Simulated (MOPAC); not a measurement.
# PM6-D3H4X run of CH2NSn (SMILES N#[C][SnH2])

Aim: the vertical ionisation energy of CH2NSn at PM6-D3H4X, from 2 runs. 

The calculation is run with MOPAC 23.2.5.

10 further runs of the same task are left out: 10 set aside as unsound or not needed.

### Step 1. The system as given

CH2NSn: 5 atoms, total charge 0, spin state doublet. As SMILES, `N#[C][SnH2]`. Geometry: optimised at PM6-D3H4X.

Bond lengths: N1–C2 1.152 Å, C2–Sn3 2.108 Å, Sn3–H4 1.700 Å, Sn3–H5 1.700 Å. Angles: N1–C2–Sn3 179.0°, C2–Sn3–H4 106.1°, C2–Sn3–H5 106.1°, H4–Sn3–H5 118.4°.

### Step 2. The harmonic vibrations at PM6-D3H4X

Input file input.mop:

```
PM6-D3H4X UHF FORCE THERMO THREADS=1 AUX(PRECISION=6)
frequencies of CH2NSn

N      0.817425 +1    -1.531545 +1     1.671954 +1
C      0.518999 +1    -0.865035 +1     0.780722 +1
Sn    -0.000365 +1     0.337831 +1    -0.870550 +1
H     -1.625824 +1    -0.017145 +1    -1.220232 +1
H      0.403303 +1     1.931666 +1    -0.437708 +1
```

The run is started by

```bash
$ mopac input.mop
```

input.out:

```text
MOPAC v23.2.5
PM6-D3H4X CALCULATION RESULTS
[...]
           Empirical Formula: C H2 N Sn  =     5 atoms
      MOLECULAR POINT GROUP   :   Cs
[...]
 DIPOLE           X         Y         Z       TOTAL
 POINT-CHG.     5.196     0.059    -0.001     5.197
 HYBRID        -0.652    -0.763    -0.038     1.004
 SUM            4.545    -0.704    -0.038     4.599
          GRADIENT NORM =   0.10998
[...]
          ZERO POINT ENERGY      14.282 KCAL/MOL
[...]
 FREQUENCY           303.06         N 1 -- C 2         +42.2% (105.4%)      0.0%
[...]
 FREQUENCY           323.85         N 1 -- C 2         +54.2% (103.9%)      0.0%
[...]
 FREQUENCY           695.38         Sn3 -- H 4         +49.8% ( 53.7%)      0.4%
[...]
 FREQUENCY          2311.19         N 1 -- C 2         +75.7% (100.0%)    100.0%
[...]
 FREQUENCY          2391.74         Sn3 -- H 5         +50.0% ( 70.8%)     99.5%
[...]
 FREQUENCY          2409.12         Sn3 -- H 4         +50.0% ( 70.6%)     99.5%
[...]
   TEMP. (K)   PARTITION FUNCTION   H.O.F.    ENTHALPY  HEAT CAPACITY ENTROPY
                                   KCAL/MOL   CAL/MOLE    CAL/K/MOL  CAL/K/MOL
 298.00  VIB.     0.2228D+01                   980.4660     7.7672     4.8821
         ROT.     0.3035D+05                   888.2803     2.9808    23.4896
         INT.     0.6761D+05                  1868.7463    10.7480    28.3718
         TRA.     0.1718D+28                  1480.4672     4.9680    40.8586
         TOT.                       89.255    3349.2135    15.7160    69.2303
 200.00  VIB.     0.1362D+01                   337.8809     5.1006     2.3028
         ROT.     0.1669D+05                   596.1613     2.9808    22.3010
[...]
           FORCE CONSTANT IN CARTESIAN COORDINATES (Millidynes/A)
    ATOM   CHEMICAL       X               Y               Z
   NUMBER   SYMBOL  FORCE CONSTANT  FORCE CONSTANT  FORCE CONSTANT
      1       N       20.177994        0.250699        0.257579
      2       C       21.644229        0.716723        0.861243
      3      Sn        3.239370        1.861305        5.335719
      4       H        0.441380        0.819570        2.427416
      5       H        0.439332        0.581690        2.667344
[...]
 * JOB ENDED NORMALLY *
[...]
```

Wall time 0.08 s (1 thread of Arm Neoverse N1, shared host).

### Step 3. The singlet cation: the energy at PM6-D3H4X

Input file job.mop:

```
PM6-D3H4X 1SCF CHARGE=1 DISP AUX(PRECISION=9) THREADS=1
CH2NSn charge 1

N      0.817425 +1    -1.531545 +1     1.671954 +1
C      0.518999 +1    -0.865035 +1     0.780722 +1
Sn    -0.000365 +1     0.337831 +1    -0.870550 +1
H     -1.625824 +1    -0.017145 +1    -1.220232 +1
H      0.403303 +1     1.931666 +1    -0.437708 +1
```

The run is started by

```bash
$ mopac job.mop
```

job.out:

```text
MOPAC v23.2.5
PM6-D3H4X CALCULATION RESULTS

 *  PM6-D3H4   - CORRECT DISPERSION AND HYDROGEN BOND TERMS USING THE D3H4 METHOD
 *
 *
 *
 *                 CHARGE ON SYSTEM = +1
 *
 *
 *
 *  1SCF       - DO 1 SCF AND THEN STOP
 *  THREADS=1  - MULTI-THREADING NOT USED
 *  AUX        - OUTPUT AUXILIARY INFORMATION
 *  DISP       - PRINT DISPERSION AND HYDROGEN BOND ENERGIES
PM6-D3H4X 1SCF CHARGE=1 DISP AUX(PRECISION=9) THREADS=1
 CH2NSn charge 1

   ATOM   CHEMICAL          X               Y               Z
  NUMBER   SYMBOL      (ANGSTROMS)     (ANGSTROMS)     (ANGSTROMS)

     1       N          0.81742500  *  -1.53154500  *   1.67195400  *
     2       C          0.51899900  *  -0.86503500  *   0.78072200  *
     3      Sn         -0.00036500  *   0.33783100  *  -0.87055000  *
     4       H         -1.62582400  *  -0.01714500  *  -1.22023200  *
     5       H          0.40330300  *   1.93166600  *  -0.43770800  *

          CARTESIAN COORDINATES

    NO.       ATOM           X           Y           Z

     1         N          0.8174     -1.5315      1.6720
     2         C          0.5190     -0.8650      0.7807
     3        Sn         -0.0004      0.3378     -0.8705
     4         H         -1.6258     -0.0171     -1.2202
     5         H          0.4033      1.9317     -0.4377

           Empirical Formula: C H2 N Sn  =     5 atoms

      MOLECULAR POINT GROUP   :   Cs

      RHF CALCULATION, NO. OF DOUBLY OCCUPIED LEVELS = 7

 -------------------------------------------------------------------------------
 PM6-D3H4X 1SCF CHARGE=1 DISP AUX(PRECISION=9) THREADS=1
 CH2NSn charge 1

     1SCF WAS SPECIFIED, SO BFGS WAS NOT USED
     SCF FIELD WAS ACHIEVED

                              PM6-D3H4X CALCULATION

          FINAL HEAT OF FORMATION =        269.62004 KCAL/MOL =    1128.09025 KJ/MOL

          TOTAL ENERGY            =      -9045.42211 KCAL/MOL = ELECTRONIC ENERGY + CORE-CORE REPULSION
          ENERGY OF ATOMS         =       9315.22968 KCAL/MOL
                              SUM =        269.80757 KCAL/MOL
          DISPERSION ENERGY       =         -0.19398 KCAL/MOL
          H - H CORRECTION ENERGY =          0.00645 KCAL/MOL
                              SUM =        269.62004 KCAL/MOL = FINAL HEAT OF FORMATION

          TOTAL ENERGY            =       -392.24663 EV
          ELECTRONIC ENERGY       =       -894.48210 EV
          CORE-CORE REPULSION     =        502.23548 EV
          COSMO AREA              =        109.18 SQUARE ANGSTROMS
          COSMO VOLUME            =         96.70 CUBIC ANGSTROMS

          IONIZATION POTENTIAL    =         16.116214 EV
          HOMO LUMO ENERGIES (EV) =        -16.116 -7.636
          NO. OF FILLED LEVELS    =          7
          MOLECULAR WEIGHT        =        146.7235         POINT GROUP:  Cs

          MOLECULAR DIMENSIONS (Angstroms)

            Atom       Atom       Distance
            H     4    N     1     4.07770
            H     5    N     1     2.72603
            H     4   Sn     3     0.62467

          SCF CALCULATIONS        =          1

          WALL-CLOCK TIME         =      0.008 SECONDS
          COMPUTATION TIME        =      0.014 SECONDS

   ATOM   CHEMICAL          X               Y               Z
  NUMBER   SYMBOL      (ANGSTROMS)     (ANGSTROMS)     (ANGSTROMS)

     1       N          0.81742500  *  -1.53154500  *   1.67195400  *
     2       C          0.51899900  *  -0.86503500  *   0.78072200  *
     3      Sn         -0.00036500  *   0.33783100  *  -0.87055000  *
     4       H         -1.62582400  *  -0.01714500  *  -1.22023200  *
     5       H          0.40330300  *   1.93166600  *  -0.43770800  *

                             CARTESIAN COORDINATES

   1    N        0.817425000    -1.531545000     1.671954000
   2    C        0.518999000    -0.865035000     0.780722000
   3   Sn       -0.000365000     0.337831000    -0.870550000
   4    H       -1.625824000    -0.017145000    -1.220232000
   5    H        0.403303000     1.931666000    -0.437708000

           Empirical Formula: C H2 N Sn  =     5 atoms

      MOLECULAR POINT GROUP   :   Cs

                  EIGENVALUES
 -35.05558 -23.85136 -20.12894 -18.47150 -18.02514 -17.34514 -16.11621  -7.63562
  -3.90848  -3.17675  -3.02964  -2.61105  -1.73785   1.78827

              NET ATOMIC CHARGES AND DIPOLE CONTRIBUTIONS

  ATOM NO.   TYPE          CHARGE      No. of ELECS.   s-Pop       p-Pop
    1          N           0.038877        4.9611     1.79036     3.17076
    2          C          -0.391798        4.3918     1.25933     3.13247
    3         Sn           1.342327        2.6577     1.22493     1.43274
    4          H           0.005304        0.9947     0.99470
    5          H           0.005290        0.9947     0.99471
 DIPOLE           X         Y         Z       TOTAL
 POINT-CHG.    -1.395     3.235    -4.448     5.675
 HYBRID         0.928    -0.709    -0.644     1.334
 SUM           -0.466     2.527    -5.092     5.704

          ATOMIC ORBITAL ELECTRON POPULATIONS

     Atom    s        px        py        pz
    1  N   1.79036   0.98499   1.05270   1.13307
    2  C   1.25933   1.02317   1.04668   1.06262
    3 Sn   1.22493   0.51341   0.63579   0.28355
    4  H   0.99470
    5  H   0.99471

 *                    *
 * JOB ENDED NORMALLY *
 *                    *

 TOTAL JOB TIME:             0.02 SECONDS

 == MOPAC DONE ==
```

Run time: 0.04 s. Hardware: 1 thread of Arm Neoverse N1, shared host.

### Step 4. Summary of results

At PM6-D3H4X:

| quantity | value |
| --- | --- |
| run 2, PM6-D3H4X: heat of formation | 89.3 kcal/mol |
| run 2, PM6-D3H4X: lowest harmonic wavenumber | 303 cm⁻¹ |
| run 2, PM6-D3H4X: highest harmonic wavenumber | 2409 cm⁻¹ |
| run 2, PM6-D3H4X: zero-point energy | 59.8 kJ/mol |
| singlet cation: total energy | -14.41480 Eh |
| singlet cation: HOMO energy | -16.12 eV |
| singlet cation: LUMO energy | -7.64 eV |
| singlet cation: HOMO–LUMO gap | 8.48 eV |
| singlet cation: dispersion energy | -0.81 kJ/mol |
| singlet cation: heat of formation | 269.6 kcal/mol |
| vertical ionisation energy (to the singlet cation) | 7.821 eV |

What this shows: Removing an electron at fixed nuclei costs 7.82 eV (755 kJ/mol). Only the singlet of the ionised species was computed; a triplet could lie lower. All 9 modes (run 2, PM6-D3H4X) are real, so the shape is a minimum at this level.
